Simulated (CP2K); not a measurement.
# Si2NH4Cl3 (SMILES Cl[SiH2]N[SiH](Cl)Cl): PM6

Aim: the energy difference between two shapes of Si2NH4Cl3 at PM6, from 2 runs. 

Program for the calculation: CP2K 2026.2.

2 further runs of the same task are left out: 2 set aside as unsound or not needed.

## (1) The molecule

The species is Si2NH4Cl3 (10 atoms), meant as a singlet with charge 0. SMILES: `Cl[SiH2]N[SiH](Cl)Cl`. Geometry: a rough force-field guess. This is one conformer, not always the lowest.

Bond lengths: Cl1–Si2 2.064 Å, Si2–N3 1.710 Å, N3–Si4 1.650 Å, Si4–Cl5 2.029 Å, Si4–Cl6 2.064 Å, Si2–H7 1.485 Å, Si2–H8 1.464 Å, N3–H9 0.972 Å, Si4–H10 1.467 Å. Some angles: Cl1–Si2–N3 107.8°, Si2–N3–Si4 111.5°, N3–Si4–Cl5 110.4°, N3–Si4–Cl6 109.2°, Cl5–Si4–Cl6 106.0°, Cl1–Si2–H7 110.1°, Cl1–Si2–H8 105.6°, N3–Si2–H7 112.9°, N3–Si2–H8 107.9°, Si2–N3–H9 109.8°.

## (2) Energy and gradient at PM6

File run.inp:

```
&global
   project run
   run_type ENERGY_FORCE
   print_level MEDIUM
&end global
&force_eval
   method Quickstep
   &dft
      charge 0
      multiplicity 1
      &qs
         method PM6
         eps_default 1.0E-10
         &se
            &coulomb
               cutoff [angstrom] 50
               rc_range [angstrom] 0
            &end coulomb
            &exchange
               cutoff [angstrom] 50
               rc_range [angstrom] 0
            &end exchange
         &end se
      &end qs
      &poisson
         periodic NONE
         poisson_solver ANALYTIC
      &end poisson
      &scf
         scf_guess ATOMIC
         eps_scf 1.0E-06
         max_scf 150
         added_mos 8
         &diagonalization
            algorithm STANDARD
         &end diagonalization
         &mixing
            method DIRECT_P_MIXING
            alpha 0.4
         &end mixing
      &end scf
      &print
         &moments
            periodic F
            reference COM
            max_moment 1
         &end moments
         &mo ON
            energies T
            occupation_numbers T
            ndigits 6
            &each
               qs_scf 0
            &end each
            add_last NUMERIC
         &end mo
         &hirshfeld OFF
         &end hirshfeld
      &end print
   &end dft
   &subsys
      &cell
         abc [angstrom] 19.1 21.5 19.2
         periodic NONE
      &end cell
      &coord
         Cl    -1.209700    -2.358000    -0.544200
         Si     0.364300    -1.364100     0.348400
         N     -0.196500     0.178800     0.826300
         Si     0.021900     1.298900    -0.365700
         Cl    -1.543900     1.273000    -1.656400
         Cl     0.041500     3.186200     0.469700
         H      1.519000    -1.296600    -0.583700
         H      0.674200    -2.125000     1.559600
         H     -1.118900     0.114500     1.127200
         H      1.273400     1.152800    -1.117900
      &end coord
      &topology
         &center_coordinates
         &end center_coordinates
      &end topology
   &end subsys
   &print
      &forces ON
      &end forces
   &end print
&end force_eval
```

On the command line:

```bash
OMP_NUM_THREADS=1 cp2k.psmp -i run.inp -o run.out
```

Standard output:

```text
CP2K| version string:                                       CP2K version 2026.2
[...]
 GLOBAL| Method name                                                        CP2K
[...]
 GLOBAL| Run type                                                   ENERGY_FORCE
[...]
                             - Atoms:                                         10
[...]
                             - Spherical basis functions:                     53
[...]
 Number of electrons:                                                         38
[...]
     1 P_Mix/Diag. 0.40E+00    0.0     0.74221634       -36.4882496590 -3.65E+01
[...]
    17 DIIS/Diag.  0.66E-07    0.0     0.00000030       -42.2003276579 -2.32E-11
  *** SCF run converged in    17 steps ***
  Core-core repulsion energy [eV]:                           2601.72014928052886
  Core Hamiltonian energy [eV]:                             -1819.61176432333514
  Two-electron integral energy [eV]:                        -3860.87539945795470
  Electronic energy [eV]:                                   -3750.04946405231203
  Total energy [eV]:                                        -1148.32931477178363
  Atomic reference energy [eV]:                              1142.63335403021733
  Heat of formation [kcal/mol]:                              -131.35198553650483
[...]
 SE_DIPOLE| Moment [Debye]         -0.72798316       1.23489965      -0.74252084
 SE_DIPOLE| Derivative [a.u.]       0.00000000       0.00000000       0.00000000
 ENERGY| Total FORCE_EVAL ( QS ) energy [hartree]            -42.200327657908119
 FORCES| Atomic forces [hartree/bohr]
 FORCES|   Atom     x               y               z               |f|
 FORCES|      1  3.21671408E-03 -1.40098167E-03  1.46066524E-04   3.51160000E-03
 FORCES|      2  2.31261010E-02 -4.48464712E-02 -3.97661422E-03   5.06145827E-02
 FORCES|      3  6.90694721E-03 -1.85052064E-02  4.63452078E-03   2.02886019E-02
 FORCES|      4  1.51362315E-02  7.13493990E-02 -4.00544857E-02   8.32118024E-02
 FORCES|      5  1.01720636E-03  3.86238809E-04 -1.76888937E-03   2.07674235E-03
 FORCES|      6  9.95862655E-04 -9.85154521E-03 -3.62726398E-03   1.05452231E-02
 FORCES|      7 -5.78155516E-03 -1.03934464E-03  5.07637890E-03   7.76377744E-03
 FORCES|      8  5.43306163E-04  6.55399641E-04 -1.67052190E-03   1.87493298E-03
 FORCES|      9 -4.00623135E-02  4.36674906E-03  3.68863480E-02   5.46320431E-02
 FORCES|     10 -5.09850026E-03 -1.11423741E-03  4.35446092E-03   6.79687868E-03
 FORCES| Sum    -1.66533454E-16 -4.92661467E-16  1.94289029E-16
 FORCES| Total atomic force                                       5.55154879E-16
[...]
```

It took 0.44 s on 1 thread of Arm Neoverse N1, shared host; peak memory 0.14 GiB.

## (3) The distorted shape, same level

File mol.inp:

```
&GLOBAL
    PROJECT mol
    RUN_TYPE ENERGY_FORCE
    PRINT_LEVEL MEDIUM
&END GLOBAL

&FORCE_EVAL
    METHOD Quickstep
    &DFT
        # Quickstep
        &QS
            METHOD PM6
            EPS_DEFAULT 1.0E-10
            &SE
                &COULOMB
                    CUTOFF [angstrom] 50
                    RC_RANGE [angstrom] 0
                &END COULOMB
                &EXCHANGE
                    CUTOFF [angstrom] 50
                    RC_RANGE [angstrom] 0
                &END EXCHANGE
            &END SE
        &END QS
        # isolated system
        &POISSON
            PERIODIC NONE
            POISSON_SOLVER ANALYTIC
        &END POISSON
        &SCF
            SCF_GUESS ATOMIC
            EPS_SCF 1.0E-06
            MAX_SCF 150
            ADDED_MOS 8
            &DIAGONALIZATION
                ALGORITHM STANDARD
            &END DIAGONALIZATION
            &MIXING
                METHOD DIRECT_P_MIXING
                ALPHA 0.4
            &END MIXING
        &END SCF
        &PRINT
            &MOMENTS
                PERIODIC F
                REFERENCE COM
                MAX_MOMENT 1
            &END MOMENTS
            &MO ON
                ENERGIES T
                OCCUPATION_NUMBERS T
                NDIGITS 6
                &EACH
                    QS_SCF 0
                &END EACH
                ADD_LAST NUMERIC
            &END MO
            &HIRSHFELD OFF
            &END HIRSHFELD
        &END PRINT
    &END DFT
    # structure
    &SUBSYS
        &CELL
            ABC 19.2 21.7 19.4
            PERIODIC NONE
        &END CELL
        &COORD
            Cl    -1.230942    -2.402148    -0.567786
            Si     0.290132    -1.486917     0.203035
            N     -0.263982     0.135753     0.901344
            Si     0.031535     1.370143    -0.382456
            Cl    -1.575338     1.212619    -1.691918
            Cl    -0.020350     3.271412     0.545238
            H      1.598488    -1.203172    -0.635013
            H      0.894638    -2.111198     1.679341
            H     -1.002943     0.039033     1.122261
            H      1.216455     1.065887    -1.140894
        &END COORD
        &TOPOLOGY
            &CENTER_COORDINATES
            &END CENTER_COORDINATES
        &END TOPOLOGY
    &END SUBSYS
    # extra output
    &PRINT
        &FORCES ON
        &END FORCES
    &END PRINT
&END FORCE_EVAL
```

On the command line:

```bash
OMP_NUM_THREADS=1 cp2k.psmp -i mol.inp > mol.out 2>&1
```

Standard output:

```text
CP2K| version string:                                       CP2K version 2026.2
[...]
 GLOBAL| Method name                                                        CP2K
[...]
 GLOBAL| Run type                                                   ENERGY_FORCE
[...]
                             - Atoms:                                         10
[...]
                             - Spherical basis functions:                     53
[...]
 Number of electrons:                                                         38
[...]
     1 P_Mix/Diag. 0.40E+00    0.0     0.76431398       -36.5633601130 -3.66E+01
[...]
    17 DIIS/Diag.  0.11E-06    0.0     0.00000055       -42.1278663566 -4.52E-11
  *** SCF run converged in    17 steps ***
  Core-core repulsion energy [eV]:                           2560.38115922000134
  Core Hamiltonian energy [eV]:                             -1813.20954739887793
  Two-electron integral energy [eV]:                        -3787.05830861405730
  Electronic energy [eV]:                                   -3706.73870170590590
  Total energy [eV]:                                        -1146.35754248590524
  Atomic reference energy [eV]:                              1142.63335403021733
  Heat of formation [kcal/mol]:                               -85.88183282180202
[...]
 SE_DIPOLE| Moment [Debye]         -0.77894956       2.02241997       0.67045751
 SE_DIPOLE| Derivative [a.u.]       0.00000000       0.00000000       0.00000000
 ENERGY| Total FORCE_EVAL ( QS ) energy [hartree]            -42.127866356554975
 FORCES| Atomic forces [hartree/bohr]
 FORCES|   Atom     x               y               z               |f|
 FORCES|      1 -2.65582981E-02 -2.34345857E-02 -1.72345832E-02   3.93897685E-02
 FORCES|      2  9.24679790E-02  3.24927687E-02  8.23707996E-02   1.28027559E-01
 FORCES|      3  1.68260345E-01  1.56310587E-03 -1.22985792E-01   2.08421429E-01
 FORCES|      4 -1.93091676E-02  5.22520180E-03  2.69937260E-02   3.35977370E-02
 FORCES|      5  8.99605047E-03  4.19925773E-03  4.86910215E-03   1.10576148E-02
 FORCES|      6  3.77523323E-03 -2.08913204E-02 -1.19630162E-02   2.43682870E-02
 FORCES|      7 -3.20016259E-02 -1.09984671E-02  1.01791116E-02   3.53367323E-02
 FORCES|      8 -2.70264134E-02  1.31578928E-02 -5.59242763E-02   6.34908013E-02
 FORCES|      9 -1.72934610E-01 -6.73534541E-03  8.26352110E-02   1.91781965E-01
 FORCES|     10  4.33050727E-03  5.42149169E-03  1.05971774E-03   7.01917852E-03
 FORCES| Sum    -1.66533454E-16  7.97972799E-16 -1.11022302E-16
 FORCES| Total atomic force                                       8.22690665E-16
[...]
```

Wall time 0.44 s (1 thread of Arm Neoverse N1, shared host); peak memory 0.14 GiB.

## (4) Summary of results

Level: PM6.

| quantity | value |
| --- | --- |
| first shape: total energy | -42.20033 Eh |
| first shape: dipole moment | 1.61 D |
| first shape: HOMO energy | -10.94 eV |
| first shape: LUMO energy | -0.62 eV |
| first shape: HOMO–LUMO gap | 10.32 eV |
| first shape: heat of formation at this unrelaxed shape | -131.4 kcal/mol |
| first shape: largest force on an atom | 4.279 eV/Å |
| distorted shape: total energy | -42.12787 Eh |
| distorted shape: dipole moment | 2.27 D |
| distorted shape: HOMO energy | -10.22 eV |
| distorted shape: LUMO energy | -1.10 eV |
| distorted shape: HOMO–LUMO gap | 9.12 eV |
| distorted shape: heat of formation at this unrelaxed shape | -85.9 kcal/mol |
| distorted shape: largest force on an atom | 10.717 eV/Å |
| energy change with the atoms displaced | 1.972 eV |

What this shows: With the atoms displaced the energy rises by 1.97 eV (45 kcal/mol). The first shape isn't relaxed at this level, so the change isn't measured from a minimum. The largest force (first shape) is 4.28 eV/Å: the shape isn't a stationary point for this species at this level.
